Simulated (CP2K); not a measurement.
# One shape, several levels: singlet InCl2O−

Aim: a comparison of 4 runs (BLYP-D3(BJ)/DZVP-MOLOPT-SR-GTH, PBE/DZVP-MOLOPT-SR-GTH, PBE/TZV2P-MOLOPT-PBE-GTH, revPBE-D3(BJ)/TZV2P-MOLOPT-PBE-GTH) of singlet InCl2O−. 

The calculation is run with CP2K 2026.2.

## Step 1: The molecule

InCl2O− has 4 atoms, charge -1, and is taken as a singlet. SMILES of the parent species: `[O][In]([Cl])[Cl]`. Geometry: relaxed at PBE0-D4/def2-TZVP. That shape belongs to the parent species and isn't relaxed for this state.

Bond lengths: O1–In2 1.989 Å, In2–Cl3 2.293 Å, In2–Cl4 2.293 Å. Angles: O1–In2–Cl3 119.2°, O1–In2–Cl4 119.2°, Cl3–In2–Cl4 121.6°.

## Step 2: The energy at BLYP-D3(BJ)/DZVP-MOLOPT-SR-GTH (core potential) (run 1)

gas.inp reads:

```
&FORCE_EVAL
 METHOD QS
 &DFT
  BASIS_SET_FILE_NAME BASIS_MOLOPT
  POTENTIAL_FILE_NAME GTH_POTENTIALS
  CHARGE -1
  MULTIPLICITY 1
  &QS
   METHOD GPW
   EPS_DEFAULT 1.0E-10
  &END QS
  &MGRID
   CUTOFF 400
   REL_CUTOFF 50
   NGRIDS 4
  &END MGRID
  &POISSON
   PERIODIC NONE
   POISSON_SOLVER WAVELET
  &END POISSON
  &SCF
   SCF_GUESS ATOMIC
   EPS_SCF 1.0E-06
   MAX_SCF 80
   ADDED_MOS 3
   &DIAGONALIZATION
    ALGORITHM STANDARD
   &END DIAGONALIZATION
   &MIXING
    METHOD PULAY_MIXING
    ALPHA 0.3
    NBUFFER 4
   &END MIXING
  &END SCF
  &XC
   &XC_FUNCTIONAL BLYP
   &END XC_FUNCTIONAL
   &VDW_POTENTIAL
    POTENTIAL_TYPE PAIR_POTENTIAL
    &PAIR_POTENTIAL
     TYPE DFTD3(BJ)
     PARAMETER_FILE_NAME dftd3.dat
     REFERENCE_FUNCTIONAL BLYP
     R_CUTOFF 15
    &END PAIR_POTENTIAL
   &END VDW_POTENTIAL
  &END XC
  &PRINT
   &MOMENTS
    PERIODIC F
    REFERENCE COM
    MAX_MOMENT 1
   &END MOMENTS
   &MO ON
    ENERGIES T
    OCCUPATION_NUMBERS T
    NDIGITS 6
    &EACH
     QS_SCF 0
    &END EACH
    ADD_LAST NUMERIC
   &END MO
   &HIRSHFELD OFF
   &END HIRSHFELD
  &END PRINT
 &END DFT
 &SUBSYS
  &CELL
   ABC [angstrom] 13.2 13.2 13.2
   PERIODIC NONE
  &END CELL
  &COORD
   O      0.606300     1.014000     1.667600
   In     0.031700     0.016000     0.045400
   Cl     0.741600    -2.145000    -0.248200
   Cl    -1.324100     1.054700    -1.485200
  &END COORD
  &TOPOLOGY
   &CENTER_COORDINATES
   &END CENTER_COORDINATES
  &END TOPOLOGY
  &KIND O
   BASIS_SET DZVP-MOLOPT-SR-GTH-q6
   POTENTIAL GTH-BLYP-q6
  &END KIND
  &KIND In
   BASIS_SET DZVP-MOLOPT-SR-GTH-q13
   POTENTIAL GTH-BLYP-q13
  &END KIND
  &KIND Cl
   BASIS_SET DZVP-MOLOPT-SR-GTH-q7
   POTENTIAL GTH-BLYP-q7
  &END KIND
 &END SUBSYS
&END FORCE_EVAL

&GLOBAL
 PROJECT_NAME gas
 RUN_TYPE ENERGY
 PRINT_LEVEL MEDIUM
&END GLOBAL
```

The run is started by

```sh
OMP_NUM_THREADS=1 cp2k.psmp gas.inp > gas.out
```

Output:

```text
CP2K| version string:                                       CP2K version 2026.2
[...]
 GLOBAL| Method name                                                        CP2K
[...]
 GLOBAL| Run type                                                         ENERGY
[...]
 DFT| Spin restricted Kohn-Sham (RKS) calculation                            RKS
 DFT| Multiplicity                                                             1
[...]
 DFT| Charge                                                                  -1
[...]
 FUNCTIONAL| BECKE88:
 FUNCTIONAL| LYP:
[...]
 QS| Method:                                                                 GPW
[...]
 QS| Density cutoff [a.u.]:                                                200.0
[...]
 QS| Relative density cutoff [a.u.]:                                        25.0
[...]
                             - Atoms:                                          4
[...]
                             - Spherical basis functions:                     64
[...]
 Number of electrons:                                                         34
[...]
     1 NoMix/Diag. 0.30E+00    3.3     1.77458152      -102.2715211832 -1.02E+02
[...]
    25 Pulay/Diag. 0.30E+00    3.2     0.00000054      -102.1022213623 -6.78E-06
  *** SCF run converged in    25 steps ***
[...]
  Overlap energy of the core charge distribution:               0.00000000655609
  Self energy of the core charge distribution:               -199.09818466446046
  Core Hamiltonian energy:                                     55.72588237868580
  Hartree energy:                                              58.10996266391042
  Exchange-correlation energy:                                -16.83157702303679
  Dispersion energy:                                           -0.00830472396371
  Total energy:                                              -102.10222136230863
[...]
                     Mulliken Population Analysis
 #  Atom  Element  Kind  Atomic population                           Net charge
       1     O        1          6.612206                             -0.612206
       2     In       2         12.738571                              0.261429
       3     Cl       3          7.324621                             -0.324621
       4     Cl       3          7.324603                             -0.324603
 # Total charge                             34.000000                 -1.000000
[...]
  Dipole moment [Debye]
    X= -0.1195922E+01 Y= -0.2077354E+01 Z= -0.3377381E+01  Total=      4.1415377
 ENERGY| Total FORCE_EVAL ( QS ) energy [hartree]           -102.102221362308626
[...]
```

Run time: 83 s. Hardware: 1 thread of Intel Xeon 6975P-C (Granite Rapids), shared host; peak memory 2.1 GiB.

## Step 3: A single-point energy at PBE/DZVP-MOLOPT-SR-GTH (core potential) (run 2)

job.inp reads:

```
&GLOBAL
  PROJECT job
  RUN_TYPE ENERGY
  PRINT_LEVEL MEDIUM
&END

&FORCE_EVAL
  METHOD QS
  &DFT
    BASIS_SET_FILE_NAME BASIS_MOLOPT
    POTENTIAL_FILE_NAME GTH_POTENTIALS
    CHARGE -1
    ! Quickstep
    &QS
      METHOD GPW
      EPS_DEFAULT 1.0E-10
    &END
    ! plane-wave cutoff in Ry
    &MGRID
      CUTOFF 400
      REL_CUTOFF 50
      NGRIDS 4
    &END
    ! no periodic images
    &POISSON
      PERIODIC NONE
      POISSON_SOLVER WAVELET
    &END
    ! SCF settings
    &SCF
      SCF_GUESS ATOMIC
      EPS_SCF 1.0E-06
      MAX_SCF 100
      ADDED_MOS 10
      &DIAGONALIZATION
        ALGORITHM STANDARD
      &END
      &MIXING
        METHOD BROYDEN_MIXING
        ALPHA 0.3
        NBUFFER 8
      &END
    &END
    &XC
      &XC_FUNCTIONAL PBE
      &END
    &END
    ! extra output
    &PRINT
      &MOMENTS
        PERIODIC F
        REFERENCE COM
        MAX_MOMENT 1
      &END
      &MO ON
        ENERGIES T
        OCCUPATION_NUMBERS T
        NDIGITS 6
        &EACH
          QS_SCF 0
        &END
        ADD_LAST NUMERIC
      &END
      &HIRSHFELD OFF
      &END
    &END
  &END
  ! structure
  &SUBSYS
    &CELL
      ABC 13.2 13.2 13.2
      PERIODIC NONE
    &END
    &COORD
      O      0.606300     1.014000     1.667600
      In     0.031700     0.016000     0.045400
      Cl     0.741600    -2.145000    -0.248200
      Cl    -1.324100     1.054700    -1.485200
    &END
    &TOPOLOGY
      &CENTER_COORDINATES
      &END
    &END
    &KIND O
      BASIS_SET DZVP-MOLOPT-SR-GTH-q6
      POTENTIAL GTH-PBE-q6
    &END
    &KIND In
      BASIS_SET DZVP-MOLOPT-SR-GTH-q13
      POTENTIAL GTH-PBE-q13
    &END
    &KIND Cl
      BASIS_SET DZVP-MOLOPT-SR-GTH-q7
      POTENTIAL GTH-PBE-q7
    &END
  &END
&END
```

The run is started by

```sh
OMP_NUM_THREADS=1 cp2k.psmp job.inp > job.out
```

Output:

```text
CP2K| version string:                                       CP2K version 2026.2
[...]
 GLOBAL| Method name                                                        CP2K
[...]
 GLOBAL| Run type                                                         ENERGY
[...]
 DFT| Spin restricted Kohn-Sham (RKS) calculation                            RKS
 DFT| Multiplicity                                                             1
[...]
 DFT| Charge                                                                  -1
[...]
 FUNCTIONAL| PBE:
 QS| Method:                                                                 GPW
[...]
 QS| Density cutoff [a.u.]:                                                200.0
[...]
 QS| Relative density cutoff [a.u.]:                                        25.0
[...]
                             - Atoms:                                          4
[...]
                             - Spherical basis functions:                     64
[...]
 Number of electrons:                                                         34
[...]
     1 NoMix/Diag. 0.30E+00    4.0     1.74327305      -102.5467839424 -1.03E+02
[...]
    24 Broy./Diag. 0.30E+00    3.7     0.00000057      -102.3751155861  8.05E-06
  *** SCF run converged in    24 steps ***
[...]
  Overlap energy of the core charge distribution:               0.00000000663984
  Self energy of the core charge distribution:               -198.90472344691074
  Core Hamiltonian energy:                                     55.53909475996308
  Hartree energy:                                              57.94003530965949
  Exchange-correlation energy:                                -16.94952221547166
  Total energy:                                              -102.37511558611996
[...]
                     Mulliken Population Analysis
 #  Atom  Element  Kind  Atomic population                           Net charge
       1     O        1          6.619553                             -0.619553
       2     In       2         12.757200                              0.242800
       3     Cl       3          7.311635                             -0.311635
       4     Cl       3          7.311612                             -0.311612
 # Total charge                             34.000000                 -1.000000
[...]
  Dipole moment [Debye]
    X= -0.1220150E+01 Y= -0.2119238E+01 Z= -0.3444332E+01  Total=      4.2241398
 ENERGY| Total FORCE_EVAL ( QS ) energy [hartree]           -102.375115586119961
[...]
```

Wall time 92 s (1 thread of Intel Xeon 6975P-C (Granite Rapids), shared host); peak memory 2.7 GiB.

Run 3 isn't shown in full; the table further down has it.

## Step 4: A single-point energy at revPBE-D3(BJ)/TZV2P-MOLOPT-PBE-GTH (core potential) (run 4)

molecule.xyz reads:

```xyz
4

O      0.606300     1.014000     1.667600
In     0.031700     0.016000     0.045400
Cl     0.741600    -2.145000    -0.248200
Cl    -1.324100     1.054700    -1.485200
```

molecule.inp reads:

```
&GLOBAL
  PROJECT molecule
  RUN_TYPE ENERGY
  PRINT_LEVEL MEDIUM
&END GLOBAL

&FORCE_EVAL
  METHOD QS
  &DFT
    BASIS_SET_FILE_NAME BASIS_MOLOPT_UZH
    POTENTIAL_FILE_NAME POTENTIAL_UZH
    CHARGE -1
    MULTIPLICITY 1
    &QS
      METHOD GPW
      EPS_DEFAULT 1.0E-10
    &END QS
    &MGRID
      CUTOFF 400
      REL_CUTOFF 50
      NGRIDS 4
    &END MGRID
    &POISSON
      PERIODIC NONE
      POISSON_SOLVER WAVELET
    &END POISSON
    &SCF
      SCF_GUESS ATOMIC
      EPS_SCF 1.0E-06
      MAX_SCF 40
      &OT ON
        MINIMIZER DIIS
        PRECONDITIONER FULL_ALL
      &END OT
      &OUTER_SCF
        EPS_SCF 1.0E-06
        MAX_SCF 10
      &END OUTER_SCF
    &END SCF
    &XC
      &XC_FUNCTIONAL
        &PBE
          PARAMETRIZATION REVPBE
        &END PBE
      &END XC_FUNCTIONAL
      &VDW_POTENTIAL
        POTENTIAL_TYPE PAIR_POTENTIAL
        &PAIR_POTENTIAL
          TYPE DFTD3(BJ)
          PARAMETER_FILE_NAME dftd3.dat
          REFERENCE_FUNCTIONAL revPBE
          R_CUTOFF 15
        &END PAIR_POTENTIAL
      &END VDW_POTENTIAL
    &END XC
    &PRINT
      &MOMENTS
        PERIODIC F
        REFERENCE COM
        MAX_MOMENT 1
      &END MOMENTS
      &MO_CUBES
        NLUMO 1
        NHOMO -1
        WRITE_CUBE F
      &END MO_CUBES
      &HIRSHFELD OFF
      &END HIRSHFELD
    &END PRINT
  &END DFT
  &SUBSYS
    &CELL
      ABC [angstrom] 13.2 13.2 13.2
      PERIODIC NONE
    &END CELL
    &TOPOLOGY
      COORD_FILE_NAME molecule.xyz
      COORD_FILE_FORMAT XYZ
      &CENTER_COORDINATES
      &END CENTER_COORDINATES
    &END TOPOLOGY
    &KIND O
      BASIS_SET TZV2P-MOLOPT-PBE-GTH-q6
      POTENTIAL GTH-PBE-q6
    &END KIND
    &KIND In
      BASIS_SET TZV2P-MOLOPT-PBE-GTH-q13
      POTENTIAL GTH-PBE-q13
    &END KIND
    &KIND Cl
      BASIS_SET TZV2P-MOLOPT-PBE-GTH-q7
      POTENTIAL GTH-PBE-q7
    &END KIND
  &END SUBSYS
&END FORCE_EVAL
```

The run is started by

```sh
OMP_NUM_THREADS=1 cp2k.psmp -i molecule.inp > molecule.out 2>&1
```

Output:

```text
CP2K| version string:                                       CP2K version 2026.2
[...]
 GLOBAL| Method name                                                        CP2K
[...]
 GLOBAL| Run type                                                         ENERGY
[...]
 DFT| Spin restricted Kohn-Sham (RKS) calculation                            RKS
 DFT| Multiplicity                                                             1
[...]
 DFT| Charge                                                                  -1
[...]
 FUNCTIONAL| PBE:
[...]
 QS| Method:                                                                 GPW
[...]
 QS| Density cutoff [a.u.]:                                                200.0
[...]
 QS| Relative density cutoff [a.u.]:                                        25.0
[...]
                             - Atoms:                                          4
[...]
                             - Spherical basis functions:                    128
[...]
 Number of electrons:                                                         34
[...]
     1 OT DIIS     0.15E+00    3.9     0.14043703      -100.6630891855 -1.01E+02
[...]
    16 OT DIIS     0.15E+00    3.3     0.00000052      -102.4701207725 -3.63E-10
  *** SCF run converged in    16 steps ***
[...]
  Overlap energy of the core charge distribution:               0.00000000663222
  Self energy of the core charge distribution:               -198.90728046036443
  Core Hamiltonian energy:                                     55.53419083028471
  Hartree energy:                                              57.92953613245770
  Exchange-correlation energy:                                -17.01927962747532
  Dispersion energy:                                           -0.00728765404040
  Total energy:                                              -102.47012077250554
[...]
                     Mulliken Population Analysis
 #  Atom  Element  Kind  Atomic population                           Net charge
       1     O        1          6.756346                             -0.756346
       2     In       2         12.247986                              0.752014
       3     Cl       3          7.497832                             -0.497832
       4     Cl       3          7.497836                             -0.497836
 # Total charge                             34.000000                 -1.000000
[...]
  Dipole moment [Debye]
    X= -0.1259857E+01 Y= -0.2188902E+01 Z= -0.3557414E+01  Total=      4.3627661
[...]
 HOMO - LUMO gap [eV] :    1.963007
 ENERGY| Total FORCE_EVAL ( QS ) energy [hartree]           -102.470120772505538
[...]
```

Run time: 3.1 min. Hardware: 1 thread of Intel Xeon 6975P-C (Granite Rapids), shared host; peak memory 1.5 GiB.

## Step 5: The series

```
run                                                level  core potential  iteration cap  energy (Eh)  HOMO energy (eV)  LUMO energy (eV)  HOMO–LUMO gap (eV)  wall time
  1      BLYP-D3(BJ)/DZVP-MOLOPT-SR-GTH (core potential)        GTH-BLYP             80  -102.102221              0.28              2.27                1.99       83 s
  2              PBE/DZVP-MOLOPT-SR-GTH (core potential)         GTH-PBE            100  -102.375116              0.19              2.14                1.95       92 s
  3            PBE/TZV2P-MOLOPT-PBE-GTH (core potential)         GTH-PBE             80  -102.388151             -0.09              1.85                1.94       82 s
  4  revPBE-D3(BJ)/TZV2P-MOLOPT-PBE-GTH (core potential)         GTH-PBE             40  -102.470121              0.01              1.97                1.96    3.1 min
```

## Step 6: Summary of results

```
                                                    quantity          value
                                         run 4: total energy  -102.47012 Eh
                                          run 4: HOMO energy        0.01 eV
                                          run 4: LUMO energy        1.97 eV
run 4: HOMO–LUMO gap (to an unbound level, set by the basis)        1.96 eV
                                    run 4: dispersion energy  -19.13 kJ/mol
```

The HOMO–LUMO gap runs from 1.94 eV (PBE/TZV2P-MOLOPT-PBE-GTH) to 1.99 eV (BLYP-D3(BJ)/DZVP-MOLOPT-SR-GTH). The two ends differ in method and basis. The empty levels of an anion lie above zero and hang on the basis. Totals of different functionals can't be ranked against each other. In runs 1, 2, 4 the HOMO lies above zero, from self-interaction, a short basis or an electron that isn't bound. All runs together took 7.4 min, the longest 3.1 min.
